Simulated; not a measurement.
Set up this calculation, as the native input.

| Item | Value |
| --- | --- |
| Task | single point |
| Functional | PBE |
| Potentials or basis | built-in PAW |
| Cutoff | 420 eV (not typed: the program's choice for these potentials) |
| k mesh | 8 × 8 × 8 |
| Occupations | gaussian, width 0.027 eV |
| Spin | no spin polarisation |

WAu:

```
W Au
1.0
     0.00000    2.74798    2.74798
     2.74798    0.00000    2.74798
     2.74798    2.74798    0.00000
W Au
1 1
Direct
  0.00000 0.00000 0.00000
  0.75000 0.75000 0.75000
```

The cell was built by a generator and needn't be a form met in nature.

The input as run:

input.yaml

```yaml
crystal:
  lattice:
    - [0.0, 2.74797926, 2.74797926]
    - [2.74797926, 0.0, 2.74797926]
    - [2.74797926, 2.74797926, 0.0]
  atoms:
    - { symbol: W, position: [0.0, 0.0, 0.0] }
    - { symbol: Au, position: [0.75, 0.75, 0.75] }
hamiltonian:
  xc: pbe
  pseudopotentials: { kind: paw }
kpoints:
  mp_grid: { grid: [8, 8, 8] }
scf:
  occupations: { method: gaussian, width: 0.027 }
output:
  forces: true
  stress: true
  eigenvalues: true
```

Potentials or basis: built-in PAW.

Launch:

```console
$ dft run input.yaml --threads 2 --pin off --max-ram 5632MiB --backend cpu --events-out ev --progress --plain --runs-dir out
```

Results of the run:

```
Pressure               : 32.7 GPa
Band gap on the k mesh : none (metal or under the smearing width)
```

Caveat: the pressure on the cell as given is tens of GPa.

Wall time 0.54 s on 2 threads of AMD EPYC 9R45 96-Core Processor (Zen 5) (shared host), peak memory 0.39 GiB.
